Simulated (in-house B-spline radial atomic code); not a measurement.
# Tl³⁺: a fraction of an electron removed from 4d, part 2 of 2

How does the TPSSh energy of Tl³⁺ change when part of an electron is removed from 4d?

Calculated with an in-house B-spline radial atomic code; scalar-relativistic (X2C) TPSSh, spin-polarised. How does the TPSSh energy of Tl³⁺ change when part of an electron is removed from 4d?

### Step 7. 0.5 electron removed from 4d

The run's settings:

```ini
Z = 81
electrons = 77.5
configuration = [Kr] 4d9.5 4f14 5s2 5p6 5d10
hamiltonian = x2c
method = tpssh
spin_polarised = True
nucleus = fermi
rms_radius = 5.4759
mass_number = 205
atomic_mass = 204.974427318
speed_of_light = 137.035999084
```

Results of the run:

```text
status: converged
iterations: 8
energy [hartree]: {"total": -20239.3058867, "kinetic": 23459.8222483, "nuclear": -51044.770155, "coulomb": 7729.77480281, "exact_exchange": -37.8378168786, "xc": -346.294965998}
orbitals [hartree, bohr; first row names the columns]:
  - ["name", "occ", "eps", "<r>"]
  - ["1s up", 1.0, -3140.0613, 0.015457]
  - ["1s down", 1.0, -3140.0612, 0.015457]
  - ["2s up", 1.0, -561.00139, 0.067851]
  - ["2s down", 1.0, -560.9851, 0.06785]
  - ["2p up", 3.0, -485.10509, 0.061675]
  - ["2p down", 3.0, -485.09075, 0.061674]
  - ["3s up", 1.0, -135.5658, 0.17688]
  - ["3s down", 1.0, -135.55952, 0.17687]
  - ["3p up", 3.0, -113.53765, 0.17825]
  - ["3p down", 3.0, -113.52984, 0.17825]
  - ["3d up", 5.0, -89.609267, 0.16238]
  - ["3d down", 5.0, -89.593944, 0.16238]
  - ["4s up", 1.0, -31.742328, 0.39117]
  - ["4s down", 1.0, -31.702438, 0.39119]
  - ["4p up", 3.0, -24.448981, 0.41558]
  - ["4p down", 3.0, -24.407921, 0.41565]
  - ["4d up", 5.0, -15.584829, 0.43842]
  - ["4d down", 4.5, -15.532218, 0.43863]
  - ["4f up", 7.0, -5.9146069, 0.46354]
  - ["4f down", 7.0, -5.8854859, 0.46391]
  - ["5s up", 1.0, -6.3628259, 0.87506]
  - ["5s down", 1.0, -6.3563416, 0.87557]
  - ["5p up", 3.0, -4.3336781, 0.99528]
  - ["5p down", 3.0, -4.3294526, 0.99587]
  - ["5d up", 5.0, -1.9687526, 1.2985]
  - ["5d down", 5.0, -1.9665532, 1.2995]
sum_r [bohr^k]: {"-1": 655.8056, "1": 38.23202, "2": 35.73332}
energy_minus_base [hartree]: 7.63303776
```

Wall time 0.42 s (1 thread, shared host).

### Step 8. 0.61 electron removed from 4d

Settings: those of step 7 with these lines changed.

```diff
@@ -1,4 +1,4 @@
 Z = 81
-electrons = 77.5
-configuration = [Kr] 4d9.5 4f14 5s2 5p6 5d10
+electrons = 77.39
+configuration = [Kr] 4d9.39 4f14 5s2 5p6 5d10
 hamiltonian = x2c
```

Results of the run:

```text
status: converged
iterations: 8
energy [hartree]: {"total": -20237.5908244, "kinetic": 23458.1706129, "nuclear": -51031.9587615, "coulomb": 7720.12010988, "exact_exchange": -37.8033269844, "xc": -346.119458788}
orbitals [hartree, bohr; first row names the columns]:
  - ["name", "occ", "eps", "<r>"]
  - ["1s up", 1.0, -3140.2214, 0.015457]
  - ["1s down", 1.0, -3140.2213, 0.015457]
  - ["2s up", 1.0, -561.16291, 0.06785]
  - ["2s down", 1.0, -561.14301, 0.067849]
  - ["2p up", 3.0, -485.26695, 0.061675]
  - ["2p down", 3.0, -485.24943, 0.061673]
  - ["3s up", 1.0, -135.71263, 0.17688]
  - ["3s down", 1.0, -135.70495, 0.17687]
  - ["3p up", 3.0, -113.68465, 0.17825]
  - ["3p down", 3.0, -113.67511, 0.17824]
  - ["3d up", 5.0, -89.75885, 0.16237]
  - ["3d down", 5.0, -89.740135, 0.16237]
  - ["4s up", 1.0, -31.877774, 0.39106]
  - ["4s down", 1.0, -31.829018, 0.39109]
  - ["4p up", 3.0, -24.581761, 0.41541]
  - ["4p down", 3.0, -24.531576, 0.4155]
  - ["4d up", 5.0, -15.71516, 0.43811]
  - ["4d down", 4.39, -15.65087, 0.43836]
  - ["4f up", 7.0, -6.0414655, 0.46263]
  - ["4f down", 7.0, -6.0058463, 0.46308]
  - ["5s up", 1.0, -6.4519228, 0.8736]
  - ["5s down", 1.0, -6.4439957, 0.87421]
  - ["5p up", 3.0, -4.4161685, 0.99285]
  - ["5p down", 3.0, -4.4109918, 0.99356]
  - ["5d up", 5.0, -2.0392502, 1.2905]
  - ["5d down", 5.0, -2.0365286, 1.2918]
sum_r [bohr^k]: {"-1": 655.6478, "1": 38.07154, "2": 35.39911}
energy_minus_base [hartree]: 9.34810005
```

Run time: 0.42 s. Hardware: 1 thread, shared host.

### Step 9. 0.7 electron removed from 4d

Settings: those of step 8 with these lines changed.

```diff
@@ -1,4 +1,4 @@
 Z = 81
-electrons = 77.39
-configuration = [Kr] 4d9.39 4f14 5s2 5p6 5d10
+electrons = 77.3
+configuration = [Kr] 4d9.3 4f14 5s2 5p6 5d10
 hamiltonian = x2c
```

Results of the run:

```text
status: converged
iterations: 8
energy [hartree]: {"total": -20236.1778567, "kinetic": 23456.8098827, "nuclear": -51021.4216066, "coulomb": 7712.18468587, "exact_exchange": -37.7754205458, "xc": -345.97539812}
orbitals [hartree, bohr; first row names the columns]:
  - ["name", "occ", "eps", "<r>"]
  - ["1s up", 1.0, -3140.3531, 0.015457]
  - ["1s down", 1.0, -3140.353, 0.015457]
  - ["2s up", 1.0, -561.29576, 0.06785]
  - ["2s down", 1.0, -561.2729, 0.067849]
  - ["2p up", 3.0, -485.40007, 0.061674]
  - ["2p down", 3.0, -485.37995, 0.061673]
  - ["3s up", 1.0, -135.83342, 0.17687]
  - ["3s down", 1.0, -135.82461, 0.17687]
  - ["3p up", 3.0, -113.80558, 0.17824]
  - ["3p down", 3.0, -113.79463, 0.17823]
  - ["3d up", 5.0, -89.881907, 0.16236]
  - ["3d down", 5.0, -89.860411, 0.16237]
  - ["4s up", 1.0, -31.989181, 0.39097]
  - ["4s down", 1.0, -31.933146, 0.391]
  - ["4p up", 3.0, -24.690981, 0.41528]
  - ["4p down", 3.0, -24.633304, 0.41537]
  - ["4d up", 5.0, -15.822377, 0.43785]
  - ["4d down", 4.3, -15.748504, 0.43814]
  - ["4f up", 7.0, -6.1458761, 0.46189]
  - ["4f down", 7.0, -6.1049153, 0.4624]
  - ["5s up", 1.0, -6.5253062, 0.87241]
  - ["5s down", 1.0, -6.5161942, 0.8731]
  - ["5p up", 3.0, -4.4841355, 0.99088]
  - ["5p down", 3.0, -4.4781746, 0.99168]
  - ["5d up", 5.0, -2.0974297, 1.2841]
  - ["5d down", 5.0, -2.0942706, 1.2855]
sum_r [bohr^k]: {"-1": 655.5179, "1": 37.94176, "2": 35.13187}
energy_minus_base [hartree]: 10.7610677
```

Run time: 0.42 s. Hardware: 1 thread, shared host.

### Step 10. 0.82 electron removed from 4d

Settings: those of step 9 with these lines changed.

```diff
@@ -1,4 +1,4 @@
 Z = 81
-electrons = 77.3
-configuration = [Kr] 4d9.3 4f14 5s2 5p6 5d10
+electrons = 77.18
+configuration = [Kr] 4d9.18 4f14 5s2 5p6 5d10
 hamiltonian = x2c
```

Results of the run:

```text
status: converged
iterations: 8
energy [hartree]: {"total": -20234.2801889, "kinetic": 23454.982317, "nuclear": -51007.2957724, "coulomb": 7701.55460393, "exact_exchange": -37.7386526495, "xc": -345.782684824}
orbitals [hartree, bohr; first row names the columns]:
  - ["name", "occ", "eps", "<r>"]
  - ["1s up", 1.0, -3140.5296, 0.015457]
  - ["1s down", 1.0, -3140.5295, 0.015457]
  - ["2s up", 1.0, -561.47385, 0.06785]
  - ["2s down", 1.0, -561.44703, 0.067848]
  - ["2p up", 3.0, -485.57854, 0.061674]
  - ["2p down", 3.0, -485.55493, 0.061672]
  - ["3s up", 1.0, -135.99539, 0.17687]
  - ["3s down", 1.0, -135.98507, 0.17686]
  - ["3p up", 3.0, -113.96774, 0.17824]
  - ["3p down", 3.0, -113.95491, 0.17823]
  - ["3d up", 5.0, -90.04691, 0.16235]
  - ["3d down", 5.0, -90.0217, 0.16236]
  - ["4s up", 1.0, -32.138535, 0.39085]
  - ["4s down", 1.0, -32.07276, 0.39089]
  - ["4p up", 3.0, -24.837407, 0.41509]
  - ["4p down", 3.0, -24.769706, 0.4152]
  - ["4d up", 5.0, -15.966138, 0.43751]
  - ["4d down", 4.18, -15.879447, 0.43785]
  - ["4f up", 7.0, -6.2859419, 0.46091]
  - ["4f down", 7.0, -6.237824, 0.4615]
  - ["5s up", 1.0, -6.6238191, 0.87082]
  - ["5s down", 1.0, -6.613121, 0.87163]
  - ["5p up", 3.0, -4.5754122, 0.98825]
  - ["5p down", 3.0, -4.5683972, 0.98918]
  - ["5d up", 5.0, -2.175692, 1.2757]
  - ["5d down", 5.0, -2.171935, 1.2774]
sum_r [bohr^k]: {"-1": 655.3439, "1": 37.77078, "2": 34.78384}
energy_minus_base [hartree]: 12.6587356
```

Run time: 0.42 s. Hardware: 1 thread, shared host.

### Step 11. 1 electron removed from 4d

Settings: those of step 10 with these lines changed.

```diff
@@ -1,4 +1,4 @@
 Z = 81
-electrons = 77.18
-configuration = [Kr] 4d9.18 4f14 5s2 5p6 5d10
+electrons = 77.0
+configuration = [Kr] 4d9 4f14 5s2 5p6 5d10
 hamiltonian = x2c
```

Results of the run:

```text
status: converged
iterations: 8
energy [hartree]: {"total": -20231.4040961, "kinetic": 23452.2123032, "nuclear": -50985.9457104, "coulomb": 7685.50606802, "exact_exchange": -37.6844531494, "xc": -345.492303747}
orbitals [hartree, bohr; first row names the columns]:
  - ["name", "occ", "eps", "<r>"]
  - ["1s up", 1.0, -3140.7964, 0.015457]
  - ["1s down", 1.0, -3140.7963, 0.015457]
  - ["2s up", 1.0, -561.74303, 0.067849]
  - ["2s down", 1.0, -561.71024, 0.067847]
  - ["2p up", 3.0, -485.84828, 0.061673]
  - ["2p down", 3.0, -485.81941, 0.061671]
  - ["3s up", 1.0, -136.2403, 0.17686]
  - ["3s down", 1.0, -136.2277, 0.17685]
  - ["3p up", 3.0, -114.21293, 0.17823]
  - ["3p down", 3.0, -114.19726, 0.17822]
  - ["3d up", 5.0, -90.296372, 0.16234]
  - ["3d down", 5.0, -90.265573, 0.16235]
  - ["4s up", 1.0, -32.364273, 0.39067]
  - ["4s down", 1.0, -32.28381, 0.39072]
  - ["4p up", 3.0, -25.058733, 0.41482]
  - ["4p down", 3.0, -24.975918, 0.41495]
  - ["4d up", 5.0, -16.183473, 0.43701]
  - ["4d down", 4.0, -16.077468, 0.43741]
  - ["4f up", 7.0, -6.497835, 0.45947]
  - ["4f down", 7.0, -6.4389062, 0.46017]
  - ["5s up", 1.0, -6.7729921, 0.86844]
  - ["5s down", 1.0, -6.7599011, 0.86942]
  - ["5p up", 3.0, -4.7137016, 0.98434]
  - ["5p down", 3.0, -4.7050869, 0.98546]
  - ["5d up", 5.0, -2.2945387, 1.2636]
  - ["5d down", 5.0, -2.2898534, 1.2655]
sum_r [bohr^k]: {"-1": 655.0808, "1": 37.51851, "2": 34.2786}
energy_minus_base [hartree]: 15.5348284
```

Run time: 0.42 s. Hardware: 1 thread, shared host.

### Step 12. Results

This closing draws on all 2 parts.

| fraction | energy change (eV) | less the straight line (eV) | level 4d down (eV) | sum of <r²> (bohr²) |
| --- | --- | --- | --- | --- |
| 0 | 0.0000 | 0.0000 | -408.24 | 37.370 |
| 0.06 | 24.5457 | -0.8177 | -409.95 | 37.162 |
| 0.13 | 53.3120 | -1.6421 | -411.95 | 36.924 |
| 0.26 | 107.1075 | -2.8008 | -415.68 | 36.493 |
| 0.41 | 169.7850 | -3.5319 | -420.03 | 36.013 |
| 0.5 | 207.7055 | -3.6566 | -422.65 | 35.733 |
| 0.61 | 254.3748 | -3.4870 | -425.88 | 35.399 |
| 0.7 | 292.8236 | -3.0834 | -428.54 | 35.132 |
| 0.82 | 344.4617 | -2.1721 | -432.10 | 34.784 |
| 1 | 422.7242 | 0.0000 | -437.49 | 34.279 |

What this shows: From fraction 0 to 1 the energy changes by 422.724 eV. It sags under the straight line by up to 3.66 eV (at 0.5). Slater's transition state, the slope from the orbital energy at fraction 0.5 (Janak's theorem), gives 422.653 eV for the whole step. Here exact exchange is taken at spherical fractional occupations, which leaves self-interaction in open p, d and f shells; that spoils the energies somewhat, at whole numbers too.
